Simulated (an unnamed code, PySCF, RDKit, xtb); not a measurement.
# KGeHS2: from the formula to a structure

Given the formula KGeHS2 and nothing else, which arrangement of the atoms is the most stable in the gas at 400 K, and what are its properties?

Plan: many cheap relaxations first (GFN2-xTB), then density-functional screening, relaxation at B3LYP-D3(BJ)/def2-SVP, vibrations and a final energy. The numbers are computed, not measured.

7 further runs of the same task are left out: 7 set aside as unsound or not needed.

**1. Possible bonding patterns**

All bonding patterns within simple valence rules are listed by program: one Lewis structure each, at most two rings and one unusual centre or charged pair. O–O, O–halogen and N–halogen bonds and N–N–N chains are not drawn. That gives 26 candidates.

c021 [S]=[Ge]([SH])[K]; c033 [S]=[GeH][S][K]; c081 [K][GeH]1[S][S]1; c101 S=[S]=[GeH][K]; c105 [S]=[Ge]1[SH+][K-]1; c109 [K][Ge]1=[SH][S]1; c244 [S]=[Ge+][K-][SH]; c271 S[S@]([K])=[Ge]; c287 S=[S]([K])#[GeH]; c333 S[S]#[Ge][K]; c403 [S]1[K-][S+]=[GeH]1; c453 [S]1[S@+]2[K-][Ge@H]12; c456 [S]=[Ge]=[S+][KH-]; c484 S=[SH]#[Ge][K]; c509 [SH][Ge]1=[S+][K-]1; c556 [KH-][Ge+]1[S][S]1; c573 [S]1[S][GeH+][K-]1; c697 S[S@]([K])=[Ge] (triplet); c699 [S]1[S@@+]2[K-][Ge@H]12; c723 [K][S@@]1=[Ge]=[SH]1; c765 [K][S][SH]=[Ge] (triplet); c783 [K][S@@]1=[GeH][S]1; c819 [S]=[Ge]=[SH][K]; c850 [SH]#[Ge][S][K]; c889 [K][S][SH]=[Ge]; c894 [K][S][S]#[GeH].

Candidates are built by distance geometry, with a force field where one applies, in up to four conformers (letters a to d). 16 starts with atoms placed at random are added, to find patterns that the rules miss.

**2. Search with GFN2-xTB**

All 44 starts are relaxed the same way. One of them, c271a (enumerated, embedded by distance geometry and UFF), in full:

Contents of start.xyz:

```xyz
5
c271a
Ge     1.179226    -1.344975    -0.691517
K     -1.077526    -2.166827     2.827549
S     -1.284348    -3.749942    -0.736800
S     -0.132235    -2.268863     0.177971
H     -2.280282    -2.829200    -1.115504
```

Command:

```bash
$ xtb start.xyz --gfn 2 --opt
```

Output, cut to the lines that bear on the results:

```text
* xtb version 6.7.1
[...]
          :  # basis functions                  35          :
[...]
          :  # electrons                        18          :
[...]
          :  Hamiltonian                  GFN2-xTB          :
[...]
          :  net charge                          0          :
          :  unpaired electrons                  0          :
[...]
   *** convergence criteria satisfied after 30 iterations ***
[...]
   *** GEOMETRY OPTIMIZATION CONVERGED AFTER 51 ITERATIONS ***
[...]
   *** convergence criteria satisfied after 3 iterations ***
[...]
         ::                     SUMMARY                     ::
         :::::::::::::::::::::::::::::::::::::::::::::::::::::
         :: total energy              -9.277243868327 Eh    ::
         :: gradient norm              0.000475858104 Eh/a0 ::
         :: HOMO-LUMO gap              1.640953181767 eV    ::
         ::.................................................::
         :: SCC energy                -9.301307504885 Eh    ::
         :: -> isotropic ES            0.058715240654 Eh    ::
         :: -> anisotropic ES         -0.002044368491 Eh    ::
         :: -> anisotropic XC          0.002344475482 Eh    ::
         :: -> dispersion             -0.004595280690 Eh    ::
         :: repulsion energy           0.024063636558 Eh    ::
         :: add. restraining           0.000000000000 Eh    ::
         :: total charge              -0.000000000000 e     ::
         :::::::::::::::::::::::::::::::::::::::::::::::::::::
[...]
         9        2.0000           -0.3404413              -9.2639 (HOMO)
        10                         -0.2801374              -7.6229 (LUMO)
[...]
     #   Z          covCN         q      C6AA      α(0)
     1  32          2.162     0.302   243.039    32.282
     2  19          1.873     0.656   154.419    39.371
     3  16          2.520    -0.538   165.485    21.651
     4  16          1.636    -0.585   167.721    21.803
     5   1          0.923     0.165     1.293     1.778
[...]
     #   Z sym  total        # sym  WBO       # sym  WBO       # sym  WBO
 ---------------------------------------------------------------------------
     1  32      2.626 --     4      1.661     3      0.876
     2  19      0.607 --     4      0.404     3      0.122
     3  16      1.970 --     5      0.936     1      0.876     2      0.122
     4  16      2.113 --     1      1.661     2      0.404
     5   1      0.973 --     3      0.936
 ---------------------------------------------------------------------------
[...]
molecular dipole:
                 x           y           z       tot (Debye)
 q only:       -1.333      -0.658       1.357
   full:       -1.311      -0.717       0.603       4.095
molecular quadrupole (traceless):
[...]
          | TOTAL ENERGY               -9.277243868327 Eh   |
          | GRADIENT NORM               0.000475858104 Eh/α |
          | HOMO-LUMO GAP               1.640953181767 eV   |
           -------------------------------------------------
[...]
```

**3. Distinct minima at GFN2-xTB**

43 of the 44 relaxations converged; 29 ended on a minimum already found. 14 distinct structures remain:

| label | start | SMILES after | spin | energy (kcal/mol) | note |
| --- | --- | --- | --- | --- | --- |
| c069 | random and drawn | [S]1[K][SH][Ge]1 ‡ | singlet | 0.0 |  |
| c509a | drawn | [SH][Ge][S][K] ‡ | singlet | 9.8 | bonds changed |
| c105a | drawn | [S][Ge][SH][K] ‡ | singlet | 14.6 |  |
| c021a | drawn | [S][Ge][SH][K] ‡ | singlet | 14.9 | bonds changed |
| c916 | random and drawn | [KH]1[S]2[Ge][S]12 ‡ | singlet | 16.1 | H-bridged |
| c978 | random and drawn | [S]1[K][S][GeH]1 ‡ | singlet | 16.4 |  |
| c278 | random and drawn | [K]1[S]2[GeH][S]12 ‡ | singlet | 25.6 |  |
| c101a | drawn | [S]1[S][GeH][K]1 ‡ | singlet | 35.4 | bonds changed |
| c896 | random and drawn | [H]1[K][S][S][Ge]1 ‡ | singlet | 37.0 |  |
| c765b | drawn | [SH][Ge][S][K] ‡ | triplet | 59.6 | bonds changed |
| c697a | drawn | [SH][Ge][S][K] ‡ | triplet | 59.6 | bonds changed |
| c484a | drawn | [K][Ge]1[S][SH]1 ‡ | singlet | 76.0 | bonds changed |
| c889a | drawn | [K][S][SH][Ge] ‡ | singlet | 85.6 | bonds changed |
| c765a | drawn | [S]1[SH][Ge][K]1 ‡ | triplet | 95.4 | bonds changed |

‡ marks the bonded skeleton alone, with all bonds drawn single: no Lewis structure was assigned that passes a check against the bond lengths.

GFN2-xTB has no spin polarisation, so it can't rank spin states and is rough for open shells.

**4. Screening with a density functional**

A choice of the minima (the low ones first, few conformers of a pattern, up to a cap) and the lowest that fell apart get a single point at r2SCAN-D4/def2-SVP on the tight-binding geometry, and one at HF/STO-3G for comparison. The lowest singlets are also tried as triplets at the same geometry (label ending in t). The first, c069:

Contents of input.yaml:

```yaml
crystal:
  periodic: [false, false, false]
  atoms:
    - {symbol: Ge, position_ang: [1.355140, -0.304130, -0.669699]}
    - {symbol: K, position_ang: [-1.163191, 0.667910, 2.008505]}
    - {symbol: S, position_ang: [1.497914, 1.011710, 0.980648]}
    - {symbol: S, position_ang: [-0.860798, -1.043092, -0.402784]}
    - {symbol: H, position_ang: [-0.982455, -1.869167, -1.424761]}
basis:
  gaussian:
    orbitals: def2-SVP
magnetization:
  spin_polarized: false
  initial_magnetization: 0
hamiltonian:
  xc: {name: r2SCAN}
  dispersion: d4
scf:
  lower_state_search: off
```

Command:

```bash
$ dft run input.yaml --threads 2 --pin off --max-ram 4350MiB --events-out events.jsonl --progress --plain --runs-dir runs
```

Output, cut to the lines that bear on the results:

```text
Warning: RAYON_NUM_THREADS=2 ignored (pool sized by the plan → 2); use --threads N
Functional definition: r2SCAN
  name "r2SCAN"
[...]
1095 factors; their error is unknown
[...]
mean field -94515.02522226 eV, -3473.3631123332 hartree, gradient 2.0e-6 eV, S^2 0.000000; 0 other end points of the search recorded, 0 dependent functions left out
reference -94515.02527870 eV, -3473.3631144072 hartree; 42, 42 occupied and 55, 55 virtual orbitals, 1095 factors
Total energy: -94515.06347196 eV, -3473.3645179834 hartree
Checks for a lower state left out: stability, starts, cluster_reference, orbital_swaps, neighbouring_geometries, increment
```

It took 2.5 s on 2 threads of Arm Neoverse V1, shared host.

Relative energies in kcal/mol, each column from its lowest structure that stays in one piece:

```
label                SMILES     spin  GFN2-xTB  HF/STO-3G  r2SCAN-D4/def2-SVP
 c978    [S]1[K][S][GeH]1 ‡  singlet      16.4        0.0                 0.0
 c069    [S]1[K][SH][Ge]1 ‡  singlet       0.0        8.7                 2.9
c509a      [SH][Ge][S][K] ‡  singlet       9.8       25.0                15.1
c021a      [S][Ge][SH][K] ‡  singlet      14.9       42.5                21.8
c105a      [S][Ge][SH][K] ‡  singlet      14.6       44.9                21.9
 c278  [K]1[S]2[GeH][S]12 ‡  singlet      25.6       17.9                32.2
c101a    [S]1[S][GeH][K]1 ‡  singlet      35.4       45.9                47.6
 c916  [KH]1[S]2[Ge][S]12 ‡  singlet      16.1       58.6                52.2
 c896  [H]1[K][S][S][Ge]1 ‡  singlet      37.0       71.0                55.6
c069t    [S]1[K][SH][Ge]1 ‡  triplet         –          –                57.0
c765b      [SH][Ge][S][K] ‡  triplet      59.6       68.8                62.0
c697a      [SH][Ge][S][K] ‡  triplet      59.6       68.7                62.5
c978t    [S]1[K][S][GeH]1 ‡  triplet         –          –                70.4
```

‡ marks the bonded skeleton alone, with all bonds drawn single: no Lewis structure was assigned that passes a check against the bond lengths.

**5. A second chance for lost patterns**

Some ordinary bonding patterns rearranged or fell apart under GFN2-xTB. Their starts are relaxed at r2SCAN-D4/def2-SVP instead (label ending in r). The first, c101ar:

Contents of input.yaml:

```yaml
crystal:
  periodic: [false, false, false]
  atoms:
    - {symbol: Ge, position_ang: [2.422873, -2.043622, -0.514474]}
    - {symbol: K, position_ang: [1.056882, -4.035407, -2.625663]}
    - {symbol: S, position_ang: [-0.148295, -1.347096, -0.068556]}
    - {symbol: S, position_ang: [1.297278, -0.769254, 0.176195]}
    - {symbol: H, position_ang: [3.062679, -1.393736, -1.188277]}
basis:
  gaussian:
    orbitals: def2-SVP
relax:
  f_tol: 0.01
hamiltonian:
  xc: {name: r2SCAN}
  dispersion: d4
scf:
  lower_state_search: "off"
```

Command:

```bash
$ dft run input.yaml --threads 2 --pin off --max-ram 4350MiB --events-out events.jsonl --progress --plain --runs-dir runs
```

Output, cut to the lines that bear on the results:

```text
Warning: RAYON_NUM_THREADS=2 ignored (pool sized by the plan → 2); use --threads N
[...]
[... 2 set-up lines as earlier in the session ...]
[...]
1095 factors; their error is unknown
[...]
mean field -94502.36185800 eV, -3472.8977422801 hartree, gradient 2.6e-6 eV, S^2 0.000000; 0 other end points of the search recorded, 0 dependent functions left out
[...]
reference -94502.36187378 eV, -3472.8977428597 hartree; 42, 42 occupied and 55, 55 virtual orbitals, 1095 factors
relax step   1: F+E_penalty+E_count = -94502.39910039 eV  Δ(F+E_penalty+E_count) = +0.000e0 eV  max|allowed force component| = 2.802e1 eV/Å  Δτ_max = 0.0000 Å  (18 SCF iters, accepted)
[...]
relax step   6: F+E_penalty+E_count = -94512.99541480 eV  Δ(F+E_penalty+E_count) = -2.587e-1 eV  max|allowed force component| = 3.838e-1 eV/Å  Δτ_max = 0.1953 Å  (25 SCF iters, accepted)
[...]
relax step  21: F+E_penalty+E_count = -94513.23354028 eV  Δ(F+E_penalty+E_count) = -3.525e-5 eV  max|allowed force component| = 3.912e-2 eV/Å  Δτ_max = 0.0553 Å  (20 SCF iters, accepted)
[...]
relax step  22: F+E_penalty+E_count = -94513.23361728 eV  Δ(F+E_penalty+E_count) = -7.700e-5 eV  max|allowed force component| = 6.472e-3 eV/Å  Δτ_max = 0.0174 Å  (21 SCF iters, accepted)
Total energy: -94513.23367228 eV, -3473.2972740857 hartree
Atom 0 at     2.836915    -2.032469    -1.153716 Å, force     0.000600     0.003280     0.004189 eV/Å
Atom 1 at     0.338518    -3.891193    -2.048186 Å, force     0.001213    -0.000121    -0.000021 eV/Å
Atom 2 at    -0.645135    -1.711050    -0.310672 Å, force    -0.000811     0.001328    -0.002383 eV/Å
Atom 3 at     1.248251    -0.938595    -0.094705 Å, force     0.005470    -0.002266     0.002215 eV/Å
Atom 4 at     3.912868    -1.015807    -0.613495 Å, force    -0.006472    -0.002221    -0.004000 eV/Å
Dipole moment:    -0.114222    -1.550547    -1.092308 e Å
Checks for a lower state left out: stability, starts, cluster_reference, orbital_swaps, neighbouring_geometries, increment
```

Wall time 68 s (2 threads of Arm Neoverse V1, shared host).

Energies at r2SCAN-D4/def2-SVP after that relaxation, from the lowest structure of the screen (which was not relaxed at this level):

```
 label              SMILES     spin  energy (kcal/mol)
c101ar  [S]1[S][GeH][K]1 ‡  singlet               45.1
c333ar    [SH][K][S][Ge] ‡  singlet               40.8
```

‡ marks the bonded skeleton alone, with all bonds drawn single: no Lewis structure was assigned that passes a check against the bond lengths.

**6. Relaxing the best candidates**

3 candidates are relaxed at B3LYP-D3(BJ)/def2-SVP (chosen among the lowest in one piece). The first, c978:

Contents of input.yaml:

```yaml
crystal:
  periodic: [false, false, false]
  atoms:
    - {symbol: Ge, position_ang: [0.561602, 0.551395, -0.791154]}
    - {symbol: K, position_ang: [-1.541233, -1.176751, 1.155386]}
    - {symbol: S, position_ang: [-1.365737, 1.331570, -0.509580]}
    - {symbol: S, position_ang: [1.265215, -1.235195, 0.055249]}
    - {symbol: H, position_ang: [1.538172, 1.350271, -1.698421]}
basis:
  gaussian:
    orbitals: def2-SVP
hamiltonian:
  xc: {name: B3LYP}
  dispersion: d3bj
scf:
  lower_state_search: off
relax:
  f_tol: 0.003
```

Command:

```bash
$ dft run input.yaml --threads 2 --pin off --max-ram 4350MiB --events-out events.jsonl --progress --plain --runs-dir runs
```

Output, cut to the lines that bear on the results:

```text
Warning: RAYON_NUM_THREADS=2 ignored (pool sized by the plan → 2); use --threads N
[...]
Functional definition: B3LYP
  name "B3LYP"
[...]
987 factors; integrals over basis functions are off by at most 2.1e-4 eV
[...]
mean field -94519.77585264 eV, -3473.5376947793 hartree, gradient 5.9e-6 eV, S^2 0.000000; 0 other end points of the search recorded, 0 dependent functions left out
[...]
reference -94519.77625987 eV, -3473.5377097448 hartree; 42, 42 occupied and 55, 55 virtual orbitals, 987 factors
relax step   1: F+E_penalty+E_count = -94520.14356095 eV  Δ(F+E_penalty+E_count) = +0.000e0 eV  max|allowed force component| = 2.472e-1 eV/Å  Δτ_max = 0.0000 Å  (13 SCF iters, accepted)
[...]
relax step   4: F+E_penalty+E_count = -94520.15270038 eV  Δ(F+E_penalty+E_count) = +2.545e-4 eV  max|allowed force component| = 5.752e-2 eV/Å  Δτ_max = 0.0050 Å  (13 SCF iters, rejected (line search))
[...]
relax step   5: F+E_penalty+E_count = -94520.15297328 eV  Δ(F+E_penalty+E_count) = -1.839e-5 eV  max|allowed force component| = 5.112e-4 eV/Å  Δτ_max = 0.0015 Å  (13 SCF iters, accepted)
Total energy: -94520.15337939 eV, -3473.5515686314 hartree
Atom 0 at     0.567275     0.554748    -0.798456 Å, force    -0.000443    -0.000248     0.000378 eV/Å
Atom 1 at    -1.564545    -1.195249     1.176796 Å, force    -0.000087    -0.000122     0.000115 eV/Å
Atom 2 at    -1.369304     1.348675    -0.518336 Å, force     0.000013     0.000153    -0.000116 eV/Å
Atom 3 at     1.284165    -1.240415     0.051554 Å, force     0.000125    -0.000294     0.000122 eV/Å
Atom 4 at     1.540427     1.353531    -1.700077 Å, force     0.000392     0.000511    -0.000498 eV/Å
Dipole moment:    -0.939727    -0.771411     0.870698 e Å
Checks for a lower state left out: stability, starts, cluster_reference, orbital_swaps, neighbouring_geometries, increment
```

Run time: 11 s. Hardware: 2 threads of Arm Neoverse V1, shared host.

Energy change by step (eV): 0.0000, -0.0086, -0.0094, -0.0091, -0.0094.

After the run. Bond lengths: Ge1–S3 2.112 Å, K2–S3 3.063 Å, Ge1–S4 2.112 Å, K2–S4 3.063 Å, Ge1–H5 1.549 Å. Some angles: S3–K2–S4 75.5°, S3–Ge1–S4 125.3°, Ge1–S3–K2 79.6°, Ge1–S4–K2 79.6°, S3–Ge1–H5 117.4°.

**7. The relaxed candidates**

```csv
label,spin,r2SCAN-D4/def2-SVP (kcal/mol),"B3LYP-D3(BJ)/def2-SVP, relaxed (kcal/mol)",time
c069,singlet,2.9,0.0,53 s
c978,singlet,0.0,3.6,11 s
c509a,singlet,15.1,13.1,31 s
```

c069: Bond lengths: Ge1–S3 2.147 Å, K2–S3 2.983 Å, Ge1–S4 2.475 Å, K2–S4 3.010 Å, S4–H5 1.352 Å. Angles: Ge1–S3–K2 94.0°, S3–Ge1–S4 100.3°, S3–K2–S4 72.8°, Ge1–S4–K2 86.9°, Ge1–S4–H5 99.6°, K2–S4–H5 133.6°.

c978: Bond lengths: Ge1–S3 2.112 Å, K2–S3 3.063 Å, Ge1–S4 2.112 Å, K2–S4 3.063 Å, Ge1–H5 1.549 Å. Some angles: S3–K2–S4 75.5°, S3–Ge1–S4 125.3°, Ge1–S3–K2 79.6°, Ge1–S4–K2 79.6°, S3–Ge1–H5 117.4°.

c509a: Bond lengths: Ge1–S3 2.293 Å, Ge1–S4 2.171 Å, K2–S4 2.923 Å, S3–H5 1.356 Å. Angles: S3–Ge1–S4 103.0°, Ge1–S4–K2 79.8°, Ge1–S3–H5 94.3°.

**8. Are they minima? Harmonic frequencies**

The lowest few in one piece go on as finalists. Harmonic vibrations at B3LYP-D3(BJ)/def2-SVP test each finalist and give the zero-point energy and the thermal terms. The first, c069:

Contents of input.yaml:

```yaml
crystal:
  periodic: [false, false, false]
  atoms:
    - {symbol: Ge, position_ang: [1.369600, -0.173691, -0.739310]}
    - {symbol: K, position_ang: [-1.268253, 0.725009, 1.834582]}
    - {symbol: S, position_ang: [1.598565, 0.985932, 1.052790]}
    - {symbol: S, position_ang: [-0.701086, -1.417673, -0.202103]}
    - {symbol: H, position_ang: [-1.152216, -1.656347, -1.454049]}
basis:
  gaussian: {orbitals: def2-SVP}
phonons: {}
hamiltonian: {xc: {name: B3LYP}, dispersion: d3bj}
scf: {lower_state_search: "off"}
```

Command:

```bash
$ dft run input.yaml --threads 2 --pin off --max-ram 4350MiB --events-out events.jsonl --progress --plain --runs-dir runs
```

Output, cut to the lines that bear on the results:

```text
Warning: RAYON_NUM_THREADS=2 ignored (pool sized by the plan → 2); use --threads N
[... 2 set-up lines as earlier in the session ...]
[...]
987 factors; integrals over basis functions are off by at most 2.5e-4 eV
[...]
mean field -94519.90772410 eV, -3473.5425409660 hartree, gradient 1.7e-6 eV, S^2 0.000000; 0 other end points of the search recorded, 0 dependent functions left out
[...]
reference -94519.90807786 eV, -3473.5425539664 hartree; 42, 42 occupied and 55, 55 virtual orbitals, 987 factors
[...]
987 factors; integrals over basis functions are off by at most 2.5e-4 eV
mean field -94519.90762527 eV, -3473.5425373343 hartree, gradient 2.8e-6 eV, S^2 0.000000; 0 other end points of the search recorded, 0 dependent functions left out
[...]
reference -94519.90797912 eV, -3473.5425503378 hartree; 42, 42 occupied and 55, 55 virtual orbitals, 987 factors
[...]
mean field -94519.90767784 eV, -3473.5425392660 hartree, gradient 1.3e-6 eV, S^2 0.000000; 0 other end points of the search recorded, 0 dependent functions left out
[...]
reference -94519.90803160 eV, -3473.5425522666 hartree; 42, 42 occupied and 55, 55 virtual orbitals, 987 factors
Total energy: -94520.30924114 eV, -3473.5572964453 hartree
Atom 0 at     1.369600    -0.173691    -0.739310 Å, force     0.001601     0.002324     0.002294 eV/Å
Atom 1 at    -1.268253     0.725009     1.834582 Å, force     0.000168     0.000493     0.000396 eV/Å
Atom 2 at     1.598565     0.985932     1.052790 Å, force    -0.000959    -0.001972    -0.002512 eV/Å
Atom 3 at    -0.701086    -1.417673    -0.202103 Å, force    -0.000309    -0.000473     0.000173 eV/Å
Atom 4 at    -1.152216    -1.656347    -1.454049 Å, force    -0.000501    -0.000372    -0.000349 eV/Å
Dipole moment:    -1.423158     0.412147     0.679143 e Å
Vibrations: 60.92 117.47 162.06 196.23 236.48 287.54 457.61 564.59 2676.19 cm⁻¹, zero-point energy 0.295027 eV
Checks for a lower state left out: stability, starts, cluster_reference, orbital_swaps, neighbouring_geometries, increment
```

It took 59 s on 2 threads of Arm Neoverse V1, shared host.

**9. Thermal terms of the finalists**

At 400 K and 1 atm, ideal gas, rigid rotor and harmonic oscillator:

```
label              SMILES     spin  point group  lowest mode (cm⁻¹)  zero-point (kcal/mol)  G − E (kcal/mol)
 c069  [S]1[K][SH][Ge]1 ‡  singlet           C1                  61                    6.8             -24.1
 c978  [S]1[K][S][GeH]1 ‡  singlet          C2v                  80                    6.9             -22.0
c509a    [SH][Ge][S][K] ‡  singlet           Cs                  36                    7.0             -23.8
```

Chiral structures get −RT ln 2 for their mirror image.

‡ marks the bonded skeleton alone, with all bonds drawn single: no Lewis structure was assigned that passes a check against the bond lengths.

**10. Energies at the top level**

Each finalist gets a single point at CCSD(T)/def2-TZVP.

c069, CCSD(T)/def2-TZVP:

Contents of input.yaml:

```yaml
crystal:
  periodic: [false, false, false]
  atoms:
    - symbol: Ge
      position_ang: [1.369600, -0.173691, -0.739310]
    - symbol: K
      position_ang: [-1.268253, 0.725009, 1.834582]
    - symbol: S
      position_ang: [1.598565, 0.985932, 1.052790]
    - symbol: S
      position_ang: [-0.701086, -1.417673, -0.202103]
    - symbol: H
      position_ang: [-1.152216, -1.656347, -1.454049]
basis:
  gaussian: {orbitals: def2-TZVP}
correlation: {method: ccsd_t, frozen_orbitals: {Ge: 9, H: 0, S: 5, K: 5}}
```

Command:

```bash
$ dft run input.yaml --threads 2 --pin off --max-ram 4350MiB --events-out events.jsonl --progress --plain --runs-dir runs
```

Output, cut to the lines that bear on the results:

```text
Warning: RAYON_NUM_THREADS=2 ignored (pool sized by the plan → 2); use --threads N
Functional definition: HF
  name "HF"
[...]
1139 factors; integrals over basis functions are off by at most 9.6e-4 eV
[...]
mean field -94432.00062740 eV, -3470.3120147479 hartree, gradient 1.6e-6 eV, S^2 0.000000; 0 other end points of the search recorded, 0 dependent functions left out
24 core orbitals not correlated: weight in the atoms' cores, before any rotation towards them, 1.000 or more for the frozen orbitals, at most 0.000 for the correlated occupied ones
reference -94432.00062740 eV, -3470.3120147479 hartree; 18, 18 occupied and 119, 119 virtual orbitals, 1139 factors
second order -20.12906310 eV of doubles, -0.00000000 eV of singles
cycle   1  -20.57253995 eV  change   -4.4e-1 eV  update   1.2e-1
[...]
cycle  11  -21.18913380 eV  change    8.0e-6 eV  update   2.8e-5
perturbative correction -0.92892186 eV, -0.0341372489 hartree
Total energy: -94454.11868306 eV, -3471.1248383013 hartree
```

Wall time 48 s (2 threads of Arm Neoverse V1, shared host); peak memory 1.2 GiB.

[end of part 1 of 2]
